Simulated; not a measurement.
# ScS4: a trial structure relaxed, part 2 of 2

Where does this trial cell of ScS4 go when cell and atoms are let free?

DFT PBE, scalar-relativistic, plane waves, PAW. The steps go on from the part before.

### 4 Spin check on a coarse mesh

The input, input.yaml:

```yaml
crystal:
  lattice:
    - [6.7628731396, 0.0, 0.0]
    - [-3.3814365698, 5.8568199414, 0.0]
    - [0.0, 0.0, 7.2048264701]
  atoms:
    - { symbol: Sc, position: [0.0, 0.0, 0.4620552324], spin: 1.0 }
    - { symbol: Sc, position: [0.0, 0.0, 0.9620552324], spin: 1.0 }
    - { symbol: S, position: [0.8427420112, 0.1572579888, 0.7188162613] }
    - { symbol: S, position: [0.8427420112, 0.6854840224, 0.7188162613] }
    - { symbol: S, position: [0.3145159776, 0.1572579888, 0.7188162613] }
    - { symbol: S, position: [0.1572579888, 0.8427420112, 0.2188162613] }
    - { symbol: S, position: [0.1572579888, 0.3145159776, 0.2188162613] }
    - { symbol: S, position: [0.6854840224, 0.8427420112, 0.2188162613] }
    - { symbol: S, position: [0.3333333333, 0.6666666667, 0.3017908938] }
    - { symbol: S, position: [0.6666666667, 0.3333333333, 0.8017908938] }
basis:
  ecutwfc: 420
kpoints:
  mp_grid: { grid: [3, 3, 4] }
hamiltonian:
  xc: pbe
scf:
  occupations: { method: gaussian, width: 0.1 }
  lower_state_search: "off"
output:
  forces: true
  stress: true
  eigenvalues: true
  populations: true
magnetization:
  spin_polarized: true
```

Run with:

```sh
$ dft run input.yaml --threads 1 --pin off --max-ram 2560MiB --backend cpu --events-out ev --progress --plain --runs-dir out
```

The log of the run, cut to the lines that bear on the results:

```text
[...]
SCF converged after 15 iterations
Magnetization: -0.0000 μB (35.0000 up, 35.0000 down)
Absolute magnetization: 0.0000 μB (∫|ρ↑−ρ↓|, with the PAW one-centre terms)
Spin contamination: 0.0000 ħ² per cell (⟨S²⟩ above its minimum at these occupations)
[...]
Free energy (F): -11493.712818 eV
[...]
E sigma→0 (E₀):  -11493.706920 eV
Entropy (-TS):   -0.011797 eV (-1.180 meV/atom)
Fermi energy:    3.371215 eV
[...]
--- Forces (eV/Å), atoms counted from 1 ---
  atom   1  Sc     0.00000000    -0.00000000    -0.01897725
  atom   2  Sc     0.00000000     0.00000000    -0.01897725
  atom   3  S     -0.01427450     0.00824138     0.00406937
  atom   4  S     -0.00000000    -0.01648277     0.00406937
  atom   5  S      0.01427450     0.00824138     0.00406937
  atom   6  S      0.01427450    -0.00824138     0.00406937
  atom   7  S      0.00000000     0.01648277     0.00406937
  atom   8  S     -0.01427450    -0.00824138     0.00406937
[...]
--- Stress (GPa, compression-positive) ---
       -0.008136       0.000000       0.000000
        0.000000      -0.008136       0.000000
        0.000000       0.000000       0.299055
  P = ⅓ Tr σ = 0.0943 GPa (0.943 kbar)
--- Band table (eV; the first three rows and the last of 18) ---
[...]
--- Löwdin populations: 10 sites ---
  site symbol       q [e]    m [muB]
     0     Sc     10.2142     0.0000
     1     Sc     10.2142     0.0000
     2      S      6.2953    -0.0000
     3      S      6.2953    -0.0000
     4      S      6.2953    -0.0000
     5      S      6.2953    -0.0000
     6      S      6.2953    -0.0000
     7      S      6.2953    -0.0000
     8      S      5.5912    -0.0000
     9      S      5.5912    -0.0000
  spilling = 0.008816 (of n_electrons = 70.000000)
```

Wall time 68 s (1 thread of Intel Xeon at 2.50GHz (Skylake/Cascade Lake), shared host); peak memory 0.61 GiB.

By site:

| atom | Löwdin electrons |
| --- | --- |
| Sc1 | 10.21 |
| Sc2 | 10.21 |
| S3 | 6.30 |
| S4 | 6.30 |
| S5 | 6.30 |
| S6 | 6.30 |
| S7 | 6.30 |
| S8 | 6.30 |
| S9 | 5.59 |
| S10 | 5.59 |

The Löwdin counts miss 0.62 of the 70 electrons, which the atomic orbitals do not span, so they are no charges.

The same cell is solved with trial moments on Sc. The largest site moment that stays is 0.00 μB and the cell's total 0.00 μB. The workflow keeps spin only above 0.25 μB on a site, so the next run goes without spin.

### 5 Final relaxation

The end of the coarse run is made exact in the group found at a tolerance of 0.06 Å and reduced to its primitive cell.

Changes to input.yaml since step 4:

```diff
@@ -6,4 +6,4 @@
   atoms:
-    - { symbol: Sc, position: [0.0, 0.0, 0.4620552324], spin: 1.0 }
-    - { symbol: Sc, position: [0.0, 0.0, 0.9620552324], spin: 1.0 }
+    - { symbol: Sc, position: [0.0, 0.0, 0.4620552324] }
+    - { symbol: Sc, position: [0.0, 0.0, 0.9620552324] }
     - { symbol: S, position: [0.8427420112, 0.1572579888, 0.7188162613] }
@@ -19,3 +19,3 @@
 kpoints:
-  mp_grid: { grid: [3, 3, 4] }
+  mp_grid: { grid: [6, 6, 6] }
 hamiltonian:
@@ -24,3 +24,2 @@
   occupations: { method: gaussian, width: 0.1 }
-  lower_state_search: "off"
 output:
@@ -29,4 +28,6 @@
   eigenvalues: true
-  populations: true
-magnetization:
-  spin_polarized: true
+relax:
+  adjacent_minimum: "off"
+  f_tol: 0.01
+  max_steps: 80
+  cell: { stress_tol: 0.05 }
```

Run with:

```sh
$ dft run input.yaml --threads 1 --pin off --max-ram 2560MiB --backend cpu --events-out ev --progress --plain --runs-dir out
```

The log of the run:

```text
Warning: RAYON_NUM_THREADS=1 ignored (pool sized by the plan → 1); use --threads N
[... 9 set-up lines as earlier in the session ...]
Crystal: 10 atoms, lattice volume = 285.375 Å³
Basis set: ecut = 420 eV, 5593 PW (Γ), exchange–correlation on 96×96×100 points (8 copies of the dense FFT grid, shifted against one another)
Bands: 45, of which v1, the nominal top of the filled ones, is band 35 counted from 1 (34 counted from 0)
[... 1 set-up line as earlier in the session ...]
Space group: P63mc (ITA 186), of the structure as read, at distance tolerance 6.6e-5 Å
k-points: 28 of 216 (time reversal used)
[... 8 set-up lines as earlier in the session ...]
SCF iter   1: F=—  HF=-11493.665309 eV  |F-HF|=—  |Δ(HF+E_count)|=         —  Δρ=5.23e-3  dr2=7.95e-2  ethr=1.77e-3  ⟨swp⟩=6.1  Hψ=5166  notcnv=0
preconditioner: auto → LDOS  [metal: Δε(μ)=0.092 eV  Ē_g=8.025 eV  σ=0.100 eV  W_gap=0.42  n_scr=58 (ndim 8)  ℏωp=16.2 eV  f_vac=0.184  D(μ)=3.15/eV (n_scr^D=20)  β→1.0]
SCF iter   2: F=—  HF=-11493.671389 eV  |F-HF|=—  |Δ(HF+E_count)|=   6.08e-3  Δρ=3.57e-3  dr2=8.37e-2  ethr=1.14e-4  ⟨swp⟩=2.1  Hψ=2423  notcnv=0  defer=99
SCF iter   3: F=—  HF=-11493.649503 eV  |F-HF|=—  |Δ(HF+E_count)|=   2.19e-2  Δρ=7.03e-4  dr2=1.69e-3  ethr=1.14e-4  ⟨swp⟩=2.0  Hψ=1733  notcnv=0  defer=99
SCF iter   4: F=—  HF=-11493.649162 eV  |F-HF|=—  |Δ(HF+E_count)|=   3.42e-4  Δρ=2.53e-4  dr2=2.83e-4  ethr=2.42e-6  ⟨swp⟩=2.0  Hψ=2032  notcnv=0  defer=99
SCF iter   5: F=—  HF=-11493.649089 eV  |F-HF|=—  |Δ(HF+E_count)|=   7.29e-5  Δρ=6.43e-5  dr2=1.87e-5  ethr=4.04e-7  ⟨swp⟩=2.0  Hψ=2092  notcnv=0  defer=99
SCF iter   6: F=—  HF=-11493.649072 eV  |F-HF|=—  |Δ(HF+E_count)|=   1.66e-5  Δρ=1.19e-5  dr2=4.69e-7  ethr=2.67e-8  ⟨swp⟩=2.0  Hψ=2174  notcnv=0  defer=49
SCF iter   7: F=-11493.649072 eV  HF=-11493.649072 eV  |F-HF|=2.91e-8  |Δ(HF+E_count)|=   6.43e-8  Δρ=3.77e-6  dr2=5.36e-8  ethr=1.43e-10  ⟨swp⟩=9.6  Hψ=5624  notcnv=0
SCF 1 converged in 7 iterations: F = -11493.649072 eV  dr2 = 5.36e-8
relax step   1: F+E_penalty+E_count = -11493.64907222 eV  Δ(F+E_penalty+E_count) = +0.000e0 eV  max|allowed force component| = 3.229e-2 eV/Å  Δτ_max = 0.0000 Å  P = +0.146 GPa  Ω = 285.375 Å³  (7 SCF iters, dr2 threshold 1.00e-7 eV, accepted)
Crystal: 10 atoms, lattice volume = 286.796 Å³
Initial density: handed on by an earlier stage of this run
Initial wavefunctions: those handed on with the density
iter 1 solved again at ethr=1.06e-5 eV; its pass at ethr=3.10e-3 eV (dr2=7.44e-3 eV) is discarded
SCF iter   1: F=—  HF=-11493.653362 eV  |F-HF|=—  |Δ(HF+E_count)|=         —  Δρ=9.83e-4  dr2=7.73e-3  ethr=1.06e-5  ⟨swp⟩=2.2  Hψ=5976  notcnv=0
preconditioner: auto → LDOS  [metal: Δε(μ)=0.066 eV  Ē_g=8.057 eV  σ=0.100 eV  W_gap=0.33  n_scr=58 (ndim 8)  ℏωp=16.1 eV  f_vac=0.188  D(μ)=3.21/eV (n_scr^D=20)  β→1.0]
SCF iter   2: F=—  HF=-11493.652569 eV  |F-HF|=—  |Δ(HF+E_count)|=   7.92e-4  Δρ=6.84e-4  dr2=2.11e-3  ethr=1.06e-5  ⟨swp⟩=2.0  Hψ=1828  notcnv=0
SCF iter   3: F=—  HF=-11493.652042 eV  |F-HF|=—  |Δ(HF+E_count)|=   5.27e-4  Δρ=1.79e-4  dr2=3.55e-4  ethr=3.01e-6  ⟨swp⟩=2.0  Hψ=1873  notcnv=0
SCF iter   4: F=—  HF=-11493.651976 eV  |F-HF|=—  |Δ(HF+E_count)|=   6.60e-5  Δρ=6.43e-5  dr2=3.08e-5  ethr=5.07e-7  ⟨swp⟩=2.0  Hψ=1626  notcnv=0
SCF iter   5: F=—  HF=-11493.651964 eV  |F-HF|=—  |Δ(HF+E_count)|=   1.21e-5  Δρ=1.63e-5  dr2=1.51e-6  ethr=4.41e-8  ⟨swp⟩=2.4  Hψ=1815  notcnv=0
SCF iter   6: F=-11493.651964 eV  HF=-11493.651964 eV  |F-HF|=1.42e-8  |Δ(HF+E_count)|=   1.13e-7  Δρ=2.73e-6  dr2=2.92e-8  ethr=3.69e-10  ⟨swp⟩=7.2  Hψ=5437  notcnv=0
SCF 2 converged in 6 iterations: F = -11493.651964 eV  dr2 = 2.92e-8
relax step   2: F+E_penalty+E_count = -11493.65196409 eV  Δ(F+E_penalty+E_count) = -2.892e-3 eV  max|allowed force component| = 1.116e-2 eV/Å  Δτ_max = 0.0104 Å  P = +0.066 GPa  Ω = 286.796 Å³  energy of the carried Pulay correction = -7.163e-5 eV  (6 SCF iters, dr2 threshold 2.58e-7 eV, accepted)
Crystal: 10 atoms, lattice volume = 287.350 Å³
Basis set: ecut = 420 eV, 5641 PW (Γ), exchange–correlation on 96×96×100 points (8 copies of the dense FFT grid, shifted against one another)
iter 1 solved again at ethr=1.03e-6 eV; its pass at ethr=3.10e-3 eV (dr2=7.21e-4 eV) is discarded
SCF iter   1: F=—  HF=-11493.652261 eV  |F-HF|=—  |Δ(HF+E_count)|=         —  Δρ=3.03e-4  dr2=7.34e-4  ethr=1.03e-6  ⟨swp⟩=2.1  Hψ=5472  notcnv=0
preconditioner: auto → LDOS  [metal: Δε(μ)=0.064 eV  Ē_g=8.042 eV  σ=0.100 eV  W_gap=0.32  n_scr=58 (ndim 8)  ℏωp=16.1 eV  f_vac=0.188  D(μ)=3.21/eV (n_scr^D=20)  β→1.0]
SCF iter   2: F=—  HF=-11493.652175 eV  |F-HF|=—  |Δ(HF+E_count)|=   8.65e-5  Δρ=1.99e-4  dr2=1.71e-4  ethr=1.03e-6  ⟨swp⟩=2.0  Hψ=1813  notcnv=0
SCF iter   3: F=—  HF=-11493.652132 eV  |F-HF|=—  |Δ(HF+E_count)|=   4.30e-5  Δρ=5.32e-5  dr2=3.27e-5  ethr=2.44e-7  ⟨swp⟩=2.0  Hψ=1862  notcnv=0
SCF iter   4: F=—  HF=-11493.652334 eV  |F-HF|=—  |Δ(HF+E_count)|=   2.02e-4  Δρ=2.09e-5  dr2=2.85e-6  ethr=4.67e-8  ⟨swp⟩=2.0  Hψ=1617  notcnv=0
SCF iter   5: F=—  HF=-11493.652121 eV  |F-HF|=—  |Δ(HF+E_count)|=   2.13e-4  Δρ=4.96e-6  dr2=1.60e-7  ethr=4.08e-9  ⟨swp⟩=2.5  Hψ=1986  notcnv=0
SCF iter   6: F=-11493.652121 eV  HF=-11493.652121 eV  |F-HF|=3.93e-10  |Δ(HF+E_count)|=   1.47e-8  Δρ=9.24e-7  dr2=2.40e-9  ethr=1.74e-11  ⟨swp⟩=3.7  Hψ=4984  notcnv=0
SCF 3 converged in 6 iterations: F = -11493.652121 eV  dr2 = 2.40e-9
relax step   3: F+E_penalty+E_count = -11493.65212100 eV  Δ(F+E_penalty+E_count) = -1.569e-4 eV  max|allowed force component| = 9.434e-3 eV/Å  Δτ_max = 0.0034 Å  P = +0.010 GPa  Ω = 287.350 Å³  energy of the carried Pulay correction = -9.948e-5 eV  (6 SCF iters, dr2 threshold 1.22e-8 eV, accepted)
Initial wavefunctions: pseudopotential atomic-orbital guess (no wavefunctions were taken with the density)
iter 1 solved again at ethr=1.59e-7 eV; its pass at ethr=3.10e-3 eV (dr2=1.11e-4 eV) is discarded
SCF iter   1: F=—  HF=-11493.652202 eV  |F-HF|=—  |Δ(HF+E_count)|=         —  Δρ=6.74e-6  dr2=1.71e-8  ethr=1.59e-7  ⟨swp⟩=3.5  Hψ=8517  notcnv=0
eigensolver tolerance schedule: the retry pair's looser diagonalisation over-reported the residual by 6509.68 of it (diagonalisation noise at 0.50 of the residual, at the tolerance the schedule requests for it); recorded, not acted on — ethr = c·dr2/N_el stays at c = 1.0e-1
preconditioner: auto → LDOS  [metal: Δε(μ)=0.064 eV  Ē_g=8.037 eV  σ=0.100 eV  W_gap=0.32  n_scr=58 (ndim 8)  ℏωp=16.1 eV  f_vac=0.188  D(μ)=3.20/eV (n_scr^D=20)  β→1.0]
SCF iter   2: F=—  HF=-11493.652205 eV  |F-HF|=—  |Δ(HF+E_count)|=   3.16e-6  Δρ=1.93e-6  dr2=1.16e-8  ethr=2.44e-11  ⟨swp⟩=3.0  Hψ=2911  notcnv=0
SCF iter   3: F=—  HF=-11493.652205 eV  |F-HF|=—  |Δ(HF+E_count)|=   6.53e-9  Δρ=5.48e-7  dr2=8.70e-10  ethr=1.66e-11  ⟨swp⟩=2.1  Hψ=1896  notcnv=0
SCF iter   4: F=-11493.652205 eV  HF=-11493.652205 eV  |F-HF|=8.37e-11  |Δ(HF+E_count)|=   3.89e-9  Δρ=1.20e-7  dr2=3.84e-11  ethr=1.00e-12  ⟨swp⟩=4.2  Hψ=5585  notcnv=0
SCF 4 converged in 4 iterations: F = -11493.652205 eV  dr2 = 3.84e-11
relax step   4: F+E_penalty+E_count = -11493.65220481 eV  Δ(F+E_penalty+E_count) = -8.381e-5 eV  max|allowed force component| = 9.436e-3 eV/Å  Δτ_max = 0.0000 Å  P = +0.010 GPa  Ω = 287.350 Å³  stress off target by 1.88e-2 GPa  SCF on the basis re-selected at this cell (its energy is not comparable with the rows above)  (4 SCF iters)
basis re-selected at this cell: Δ(F+E_penalty+E_count) = -8.381e-5 eV, ΔP = +0.000 GPa vs the last step (what re-selecting the basis moved, of the pressure what is left beyond the Pulay correction that the steps carried, after the strain that the cell walked since its last selection, with what the two solves' SCF thresholds leave and, on support functions, any second-order correction that the steps lacked; it is no measure of the basis error at this ecutwfc). This SCF's stress stands 1.88e-2 GPa from its target on what of the cell is left free (relax.cell.stress_tol is 5.00e-2 GPa) and its largest allowed force component is 9.44e-3 eV/Å (relax.f_tol is 1.00e-2 eV/Å): within both
SCF converged after 4 iterations
Free energy (F): -11493.652205 eV
Harris-Foulkes:  -11493.652205 eV  (|F-HF|=8.37e-11)
Internal energy: -11493.636187 eV  (E = F + TS)
E sigma→0 (E₀):  -11493.644196 eV
Entropy (-TS):   -0.016018 eV (-1.602 meV/atom)
Fermi energy:    3.431352 eV
--- Per-component energies (eV) ---
  E_band       = -633.921205
  E_kinetic    = 1372.565960
  E_local      = -4534.049852  (includes V_loc(G=0)·N_el)
  E_nonlocal   = 391.764800
  E_hartree    = 1680.358175
  E_xc         = -983.852716
  E_vxc        = -955.228788  (∫ρ·V_xc dr)
  E_paw        = -6711.673474  (= ΣΔE_a)
  E_vpaw       = -269.689715  (= ΣTr[D̂ρ^β])
  E_aug_tail   = 0.000033  (compensation charges beyond the density's cutoff)
  E_ewald      = -2708.749113
  E_smearing   = -0.016018  (= −TS)
  E_closure    = -0.000000  (closes the sum)
  Σ components = -11493.652205   (vs F -11493.652205, Δ=0.00e0)
--- Forces (eV/Å), atoms counted from 1 ---
  atom   1  Sc     0.00000000    -0.00000000     0.00826896
  atom   2  Sc     0.00000000     0.00000000     0.00826896
  atom   3  S      0.00817193    -0.00471807    -0.00431947
  atom   4  S     -0.00000000     0.00943613    -0.00431947
  atom   5  S     -0.00817193    -0.00471807    -0.00431947
  atom   6  S     -0.00817193     0.00471807    -0.00431947
  atom   7  S     -0.00000000    -0.00943613    -0.00431947
  atom   8  S      0.00817193     0.00471807    -0.00431947
  atom   9  S      0.00000000    -0.00000000     0.00468607
  atom  10  S      0.00000000     0.00000000     0.00468607
  max |Σ_I F_I| component: 6.76e-6 eV/Å
--- Stress (GPa, compression-positive) ---
        0.018783       0.000000      -0.000000
        0.000000       0.018783       0.000000
       -0.000000       0.000000      -0.007020
  P = ⅓ Tr σ = 0.0102 GPa (0.102 kbar)
--- Band table (eV; the first three rows and the last of 28) ---
  k-point 0: bands = ["-46.4238", "-46.4175", "-25.0827", "-25.0770", "-25.0770", "-25.0609", "-25.0609", "-24.9712", "-12.7437", "-12.6399", "-9.3534", "-9.3534", "-9.2976", "-9.2976", "-7.9329", "-7.4296", "-2.6059", "-2.6059", "-2.2898", "-2.2898", "-1.7748", "-1.2804", "0.5467", "0.5467", "0.6393", "0.6393", "0.6764", "1.3103", "1.3103", "1.3545", "1.6763", "1.6763", "2.5260", "2.7911", "3.0644", "3.0778", "4.4313", "4.4313", "4.9226", "4.9226", "5.5232", "5.5232", "5.7007", "6.0019", "6.1034"]
  k-point 1: bands = ["-46.4234", "-46.4179", "-25.0760", "-25.0760", "-25.0753", "-25.0620", "-25.0620", "-24.9788", "-12.7366", "-12.6467", "-9.3496", "-9.3496", "-9.3013", "-9.3013", "-7.9022", "-7.4669", "-2.5860", "-2.5860", "-2.3125", "-2.3125", "-1.7313", "-1.3048", "0.5242", "0.5242", "0.5909", "0.5909", "0.7234", "1.3382", "1.3900", "1.3900", "1.6962", "1.6962", "2.4766", "2.8083", "2.9822", "3.0449", "4.4620", "4.4620", "4.8738", "4.8738", "5.5860", "5.5860", "5.7932", "6.0552", "6.0603"]
  k-point 2: bands = ["-46.4222", "-46.4191", "-25.0730", "-25.0730", "-25.0649", "-25.0649", "-25.0551", "-24.9994", "-12.7173", "-12.6653", "-9.3392", "-9.3392", "-9.3113", "-9.3113", "-7.8163", "-7.5656", "-2.5310", "-2.5310", "-2.3733", "-2.3733", "-1.6212", "-1.3767", "0.4838", "0.4838", "0.5118", "0.5118", "0.8609", "1.2492", "1.5469", "1.5469", "1.7166", "1.7166", "2.4344", "2.7597", "2.8561", "2.9926", "4.5456", "4.5456", "4.7724", "4.7724", "5.7083", "5.7083", "5.9535", "5.9535", "5.9903"]
  k-point 27: bands = ["-46.4207", "-46.4207", "-25.0690", "-25.0690", "-25.0690", "-25.0690", "-25.0273", "-25.0273", "-12.6236", "-12.6236", "-9.8455", "-9.8455", "-9.3393", "-9.3393", "-6.7538", "-6.7538", "-3.4154", "-3.4154", "-2.1751", "-2.1751", "-1.2037", "-1.2037", "0.3933", "0.3933", "0.4812", "0.4812", "0.6753", "0.6753", "1.2428", "1.2428", "1.6402", "1.6402", "1.8471", "1.8471", "4.3232", "4.3232", "4.4081", "4.4081", "5.3981", "5.3981", "5.5724", "5.5724", "6.0679", "6.0679", "6.3559"]
--- Relaxed structure (3 steps of the walk, 3 accepted, 1 SCFs on fresh bases) ---
  F+E_penalty+E_count = -11493.65220481 eV   max|allowed force component| = 9.436e-3 eV/Å   (the final SCF, on the basis selected at the relaxed cell)
  cell:  # Å, volume = 287.3502 Å³
    - [6.7576724197903175, 0.0, 6.594445128483962e-35]
    - [-3.3788362098951588, 5.852315985991874, 2.413734440887666e-35]
    - [-7.025391699184993e-35, 2.6345218871943725e-35, 7.265854137920949]
  atoms:
    - { symbol: Sc, position: [1.2395776336973824e-20, 5.5535368168770895e-21, 0.46236858978580897] }
    - { symbol: Sc, position: [1.2395776336973744e-20, 5.553536816876869e-21, 0.9623685897858089] }
    - { symbol: S, position: [0.843340514673692, 0.15665948532630805, 0.7193466931883252] }
    - { symbol: S, position: [0.8433405146736919, 0.6866810293473838, 0.7193466931883252] }
    - { symbol: S, position: [0.3133189706526161, 0.15665948532630805, 0.7193466931883252] }
    - { symbol: S, position: [0.15665948532630802, 0.8433405146736919, 0.21934669318832525] }
    - { symbol: S, position: [0.15665948532630805, 0.3133189706526161, 0.21934669318832525] }
    - { symbol: S, position: [0.6866810293473837, 0.8433405146736919, 0.21934669318832525] }
    - { symbol: S, position: [0.3333333333333333, 0.6666666666666667, 0.2998862407492154] }
    - { symbol: S, position: [0.6666666666666667, 0.3333333333333333, 0.7998862407492154] }
```

Wall time 4 min (1 thread of Intel Xeon at 2.50GHz (Skylake/Cascade Lake), shared host); peak memory 0.64 GiB.

Step by step:

```csv
step,energy from step 1 (eV/cell),largest force component (eV/Å),pressure (GPa),volume (Å³)
1,0.0000,0.0323,0.15,285.38
2,-0.0029,0.0112,0.07,286.80
3,-0.0030,0.0094,0.01,287.35
4,-0.0031,0.0094,0.01,287.35
```

Step 1 is the start. Step 4 repeats the geometry before it on a plane-wave basis chosen anew for that cell, so its energy need not be comparable with the rows above.

|  | before | after | change |
| --- | --- | --- | --- |
| a (Å) | 6.763 | 6.758 | -0.1 % |
| b (Å) | 6.763 | 6.758 | -0.1 % |
| c (Å) | 7.205 | 7.266 | +0.8 % |
| volume (Å³/atom) | 28.54 | 28.74 | +0.7 % |
| shortest distance (Å) | 2.147 | 2.149 | +0.1 % |
| space group (0.01 Å) | P6_3mc | P6_3mc | same |

The run keeps the 12 symmetry operations of the start, so it could not have lowered the symmetry.

### 6 Outcome

The summary covers parts 1 to 2. Changes of volume or cell count from the first structure of part 1.

| quantity | value |
| --- | --- |
| symmetry at the end (tolerance 0.05 Å) | space group P6_3mc (No. 186) |
| conventional cell | a = 6.758 Å, b = 6.758 Å, c = 7.266 Å, α = 90.00°, β = 90.00°, γ = 120.00° |
| volume | 28.74 Å³/atom |
| energy over the elements | -0.55 eV/atom |
| gap on the mesh | none (metal) |

**Reading.** The space group P6_3mc (No. 186) is kept, and the volume per atom grows by 112.1 % from the first guess. It lies below the elements, which doesn't yet make it stable: competing phases were not computed in this session. No finished test with a distortion of lower symmetry is shown, so the end may be a saddle point. Where forces pass 15 eV/Å atoms stand far too close, the PAW spheres overlap strongly and those numbers are rough. Other magnetic orders were not searched.
